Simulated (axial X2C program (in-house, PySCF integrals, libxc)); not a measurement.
**ZrLi: from the state search to constants**

Aim: find the lowest determinant of ZrLi, scan the bond at several levels and fit the constants, once spin-free and once with spin–orbit coupling.

The runs use an in-house X2C program for linear molecules on PySCF integrals; all-electron X2C, Zr dyall-cv3z, Li dyall-cv3z.

All values are calculated.

## (1) The job

Input file task.json:

```json
{
 "zs": [
  40,
  3
 ],
 "q": 0,
 "bas": [
  "dyall-cv3z",
  "dyall-cv3z"
 ],
 "levels": [
  "PBE0",
  "HF",
  "PW91"
 ],
 "cc": true,
 "r0": 2.87,
 "thr": -2.0,
 "nmax": 90,
 "npts": 10,
 "nst": 2,
 "ntry": 6
}
```

Keys: zs atomic numbers; q charge; bas basis sets; levels methods (HF also brings MP2); cc coupled cluster on or off; r0 starting distance in Å; thr threshold in hartree for freezing inner shells (an s shell follows its p shell); nmax most natural virtual spinors; npts points asked for on the curve; nst determinants followed; ntry starts of the search.

Command:

```bash
$ python so2c.py task.json out
```

Spin-free means the one-electron spin-free X2C Hamiltonian; two-component (2c) means X2C with spin–orbit coupling and atomic mean-field two-electron Coulomb and Gaunt terms. Basis: Zr dyall-cv3z contracted to [11s12p9d6f3g], Li dyall-cv3z contracted to [7s8p2d]; Gaussian nuclei, density fitting. Masses: Zr 89.905 u, Li 7.016 u.

Notation: σ, π±, δ± give the projection m of an orbital's angular momentum (0, ±1, ±2), α and β its spin, Λ and M_S the sums; ω is the projection of a spinor's total angular momentum and Ω the sum. Logs are in hartree.

The results follow Hamiltonian by Hamiltonian and level by level.

## (2) Search for the lowest determinant

Determinants are compared with PBE0 at 2.870 Å.

Spin-free determinants:

```json
{"ΔE (eV)": "0.00", "state": "M_S = 3/2, Λ = 3", "open shells": "beyond closed shells: σα, π+α, δ+α"}
{"ΔE (eV)": "0.00", "state": "M_S = 3/2, Λ = 2", "open shells": "beyond closed shells: π+α, π-α, δ+α"}
{"ΔE (eV)": "0.09", "state": "M_S = 3/2, Λ = 1", "open shells": "beyond closed shells: σα, π-α, δ+α"}
{"ΔE (eV)": "0.10", "state": "M_S = 3/2, Λ = 0", "open shells": "beyond closed shells: σα, δ+α, δ-α"}
{"ΔE (eV)": "0.59", "state": "M_S = 1/2, Λ = 2", "open shells": "beyond closed shells: δ+α"}
{"ΔE (eV)": "0.62", "state": "M_S = 3/2, Λ = 2", "open shells": "beyond closed shells: 2 × σα, δ+α"}
{"ΔE (eV)": "0.97", "state": "M_S = 3/2, Λ = 1", "open shells": "beyond closed shells: 2 × σα, π+α"}
```

Two-component determinants:

| ΔE (eV) | state | open shells |
| --- | --- | --- |
| 0.00 | Ω = 3/2 | excess of +ω over −ω: ω = 3/2 |
| 0.02 | Ω = 1/2 | excess of +ω over −ω: ω = 1/2 |
| 0.10 | Ω = 7/2 | excess of +ω over −ω: ω = -1/2, ω = 3/2, ω = 5/2 |
| 0.11 | Ω = 9/2 | excess of +ω over −ω: ω = 1/2, ω = 3/2, ω = 5/2 |
| 0.15 | Ω = 3/2 | excess of +ω over −ω: ω = 1/2, ω = -3/2, ω = 5/2 |
| 0.17 | Ω = 5/2 | excess of +ω over −ω: ω = 5/2 |
| 0.46 | Ω = 1/2 | excess of +ω over −ω: 2 × ω = -1/2, ω = 3/2 |

## (3) PBE0, spin-free

State followed: M_S = 3/2, Λ = 3 (beyond closed shells: σα, π+α, δ+α). The scan is laid around 2.920 Å, a first estimate of the minimum, and this SCF restarts from the orbitals of the search.

Output at 2.920 Å:

```text
spin-free X2C-1e  PBE0
basis functions 202  fitting functions 921  grid points 5085
iter        total energy     max residual
   1      -3604.999529750     5.17e+00
   2      -3605.449225806     1.62e-01
   3      -3605.454447456     7.51e-02
   4      -3605.456837494     5.29e-02
   5      -3605.457209359     1.60e-02
   6      -3605.457281707     7.48e-03
   7      -3605.457304831     5.11e-03
   8      -3605.457308007     4.30e-04
   9      -3605.457308654     5.62e-04
  10      -3605.457309317     1.61e-04
  11      -3605.457309371     6.08e-05
  12      -3605.457309395     3.01e-05
  13      -3605.457309407     2.43e-05
  14      -3605.457309410     5.98e-06
converged
one-electron -5022.69587935  Coulomb 1512.15234012  exact exchange -28.71073034  xc functional -87.95004851  nuclear repulsion 21.74700867
```

Along the bond, energies from the lowest point:

| R (Å) | E (eV) | μ (D) | HOMO (eV) | LUMO (eV) | iterations |
| --- | --- | --- | --- | --- | --- |
| 2.540 | 0.1824 | 1.64 | -3.70 | -1.59 | 35 |
| 2.657 | 0.0787 | 1.76 | -3.62 | -1.50 | 25 |
| 2.745 | 0.0322 | 1.85 | -3.59 | -1.51 | 23 |
| 2.832 | 0.0073 | 1.94 | -3.57 | -1.53 | 20 |
| 2.920 | 0.0000 | 2.02 | -3.57 | -1.55 | 14 |
| 3.022 | 0.0099 | 2.10 | -3.58 | -1.57 | 20 |
| 3.124 | 0.0356 | 2.15 | -3.60 | -1.60 | 19 |
| 3.256 | 0.0864 | 2.18 | -3.62 | -1.64 | 20 |
| 3.416 | 0.1680 | 2.14 | -3.65 | -1.71 | 21 |
| 3.650 | 0.3067 | 1.86 | -3.66 | -1.79 | 22 |

Dipoles are positive if Li is the positive end.

Outer orbitals at the reference distance:

```csv
symmetry,occupied,ε (eV),atomic character
π+α,yes,-33.53,100% Zr p
σα,yes,-33.15,99% Zr p
π-α,yes,-32.81,100% Zr p
π-β,yes,-31.44,100% Zr p
π+β,yes,-31.44,100% Zr p
σβ,yes,-31.26,99% Zr p
σα,yes,-4.85,"57% Zr s, 26% Li s, 14% Li p"
σβ,yes,-3.95,"45% Li s, 42% Zr s, 6% Li p"
δ+α,yes,-3.75,100% Zr d
σα,yes,-3.72,"79% Zr d, 8% Zr s, 5% Zr p"
π+α,yes,-3.57,"92% Zr d, 6% Li p"
σα,no,-1.55,"41% Zr p, 29% Li s, 15% Li p"
σβ,no,-1.51,"40% Li p, 24% Zr p, 18% Li s"
π-α,no,-1.35,"70% Zr d, 25% Li p, 3% Zr p"
δ-α,no,-1.12,99% Zr d
```

PBE0 fields in the half plane through the axis: z from -2.4 to 5.1 Å across, distance from the axis 0.15 to 2.25 Å upwards; Zr lies at z = 0 and Li at z = 2.920 Å; the ELF is damped to zero where the density is low.

log10 density (e/bohr³). Ten even steps from '0' (-4.24 ) to '9' (1.60 ):
```
01112222222222222211110000
11122233333322222222111000
11223333333333332222211100
12223344444333333322221110
12233445554443333332221110
12234456665444433333221110
22334567776544444554321111
22334568986554445776421111
```

ELF. Ten even steps from ' ' (0.00 ) to '@' (1.00 ):
```
    ..::--==++++====--------==********==::..        
  ..::--==========--------==**##%%%%%%##**--..      
  ..::::------------::::--++##%%@@@@@@%%##**--..    
  ....::::::::----::....--**%%@@@@%%**++****++::    
  ..........::====--::..--**%%@@++..      ::==--..  
  ........::++######==::--**%%**            ::--::  
  ......::++##==::++##==--**%%::  ##@@##      --::  
  ......--####======##**==##%%  ::@@@@@@--    ::::  
```

Re = 2.917 Å, ωe = 282.7 cm⁻¹, ωexe = 1.22 cm⁻¹, Be = 0.3045 cm⁻¹, De = 0.843 eV, μ = 2.02 D.

## (4) HF, spin-free

Output at 2.920 Å:

```text
spin-free X2C-1e  HF
basis functions 202  fitting functions 921  grid points 5085
iter        total energy     max residual
   1      -3603.639451931     4.00e-01
   2      -3603.657655189     7.63e-03
   3      -3603.660372390     3.86e-02
   4      -3603.662556897     3.16e-02
   5      -3603.663603793     8.71e-03
   6      -3603.664356142     1.26e-02
   7      -3603.664565729     9.71e-03
   8      -3603.664632897     1.33e-03
   9      -3603.664655882     2.07e-03
  10      -3603.664666618     1.98e-03
  11      -3603.664670217     5.63e-04
  12      -3603.664670968     1.18e-04
  13      -3603.664671150     1.88e-04
  14      -3603.664671230     7.59e-05
  15      -3603.664671277     3.58e-05
  16      -3603.664671302     6.59e-05
  17      -3603.664671315     3.63e-05
  18      -3603.664671321     9.05e-06
  19      -3603.664671325     2.24e-05
  20      -3603.664671329     2.58e-05
  21      -3603.664671331     1.32e-05
  22      -3603.664671332     1.67e-06
converged
one-electron -5021.41953029  Coulomb 1510.93646011  exact exchange -114.92860982  xc functional 0.00000000  nuclear repulsion 21.74700867
```

Re = 3.167 Å, ωe = 221.6 cm⁻¹, ωexe = 4.4 cm⁻¹, Be = 0.2582 cm⁻¹, De = 0.219 eV, μ = -1.72 D. ⟨S²⟩ = 4.28 against 3.75 for a pure state, so this determinant mixes spins.

## (5) PW91, spin-free

The SCF at the reference distance of 2.920 Å:

```text
spin-free X2C-1e  PW91
basis functions 202  fitting functions 921  grid points 5085
iter        total energy     max residual
   1      -3606.059183570     1.30e-01
   2      -3606.062240961     2.85e-03
   3      -3606.062269093     1.16e-02
   4      -3606.062465767     1.97e-03
   5      -3606.062493919     8.98e-04
   6      -3606.062516227     2.10e-03
   7      -3606.062527830     4.60e-04
   8      -3606.062531388     2.27e-04
   9      -3606.062533090     2.03e-04
  10      -3606.062533397     4.95e-05
  11      -3606.062533484     2.77e-05
  12      -3606.062533529     4.13e-05
  13      -3606.062533538     1.18e-05
converged
one-electron -5022.55133243  Coulomb 1511.99237986  exact exchange 0.00000000  xc functional -117.25058963  nuclear repulsion 21.74700867
```

Re = 2.910 Å, ωe = 285.1 cm⁻¹, ωexe = 1.74 cm⁻¹, Be = 0.3059 cm⁻¹, De = 0.951 eV, μ = 2.31 D.

## (6) MP2 and beyond, spin-free

Correlated methods: 13 electrons correlated (frozen shells, counted by type: Zr 3 s, 2 p, 1 d; Li 1 s), 283 virtual spinors in MP2, 90 natural virtuals in coupled cluster.

Output of the correlated part at 2.920 Å:

```text
correlated 13  virtual 283  natural virtual 90  E(MP2) -0.317101588  MP2 remainder -0.013285420
iter   CCSD correlation   residual
   1     -0.312621823   1.40e-01
   2     -0.322111513   8.12e-02
   3     -0.325428480   4.95e-02
   4     -0.325891968   2.20e-02
   5     -0.326437334   8.54e-03
   6     -0.326594062   4.48e-03
   7     -0.326592913   2.27e-03
   8     -0.326601119   1.17e-03
   9     -0.326600667   6.99e-04
  10     -0.326611021   3.86e-04
  11     -0.326610468   2.00e-04
  12     -0.326611551   9.55e-05
  13     -0.326611926   4.94e-05
  14     -0.326612792   2.93e-05
  15     -0.326613384   1.70e-05
  16     -0.326613670   1.07e-05
  17     -0.326613850   6.98e-06
  18     -0.326613837   4.22e-06
(T) -0.012841071  T1 0.0803  D1 0.2708  max T2 0.083
```

T1 in the output is the amplitude norm over the root of the electron number; divide by √2 for the Lee–Taylor value.

MP2: No constants are quoted: the reference is strongly spin-contaminated.

CCSD: Re = 2.883 Å, ωe = 312 cm⁻¹, Be = 0.3117 cm⁻¹, De = 0.579 eV. T1 at Re = 0.057 (Lee–Taylor, the printed value over √2).

CCSD(T): Re = 2.847 Å, ωe = 312 cm⁻¹, Be = 0.3195 cm⁻¹, De = 0.590 eV. T1 at Re = 0.058 (Lee–Taylor, the printed value over √2).

## (7) A higher determinant, spin-free

State: M_S = 3/2, Λ = 2 (beyond closed shells: π+α, π-α, δ+α).

Output at the reference distance:

```text
spin-free X2C-1e  PBE0
basis functions 202  fitting functions 921  grid points 5085
iter        total energy     max residual
   1      -3605.021729344     5.13e+00
   2      -3605.451425402     1.07e-01
   3      -3605.452872934     7.25e-02
   4      -3605.456786006     2.03e-02
   5      -3605.456833255     4.94e-03
   6      -3605.456939664     5.47e-03
   7      -3605.456945889     2.41e-03
   8      -3605.456947451     2.46e-04
   9      -3605.456947874     4.48e-04
  10      -3605.456948198     2.61e-04
  11      -3605.456948222     6.98e-05
  12      -3605.456948224     1.19e-05
converged
one-electron -5023.11752651  Coulomb 1512.59914565  exact exchange -28.71559061  xc functional -87.96998542  nuclear repulsion 21.74700867
```

```
R (Å)  E above the lowest PBE0 point (eV)
2.540                               0.100
2.657                               0.036
2.745                               0.012
2.832                               0.004
2.920                               0.010
3.022                               0.030
3.124                               0.061
3.256                               0.112
3.416                               0.184
```

Re = 2.836 Å, ωe = 268.5 cm⁻¹, ωexe = 2.06 cm⁻¹, Be = 0.322 cm⁻¹, μ = 1.66 D. Te = 0.00 eV.

## (8) The spin-free curves together

Energy (eV) of the followed determinant, spin-free, from each level's lowest point:

```csv
R (Å),PBE0,HF,MP2 (spin-contaminated),CCSD,CCSD(T),PW91
2.540,0.182,0.398,0.160,n/a,n/a,0.182
2.657,0.079,0.241,0.066,0.062,0.044,0.077
2.745,0.032,0.154,0.024,0.021,0.012,0.030
2.832,0.007,0.090,0.003,0.001,0.000,0.006
2.920,0.000,0.045,0.000,0.000,0.006,0.000
3.022,0.010,0.013,0.016,0.020,0.034,0.011
3.124,0.036,0.000,0.049,0.061,0.083,0.038
3.256,0.086,0.003,0.109,0.139,0.171,0.088
3.416,0.168,0.026,0.192,n/a,n/a,0.168
3.650,0.307,0.076,0.310,n/a,n/a,0.303
```

(Part 1 of 2 ends here.)

Cost: 13 timed runs behind this (inputs of 2 atoms) took 5.4 to 61 s of wall time each (median 9 s), on one thread of Arm Neoverse V1. The hosts were shared with other jobs.
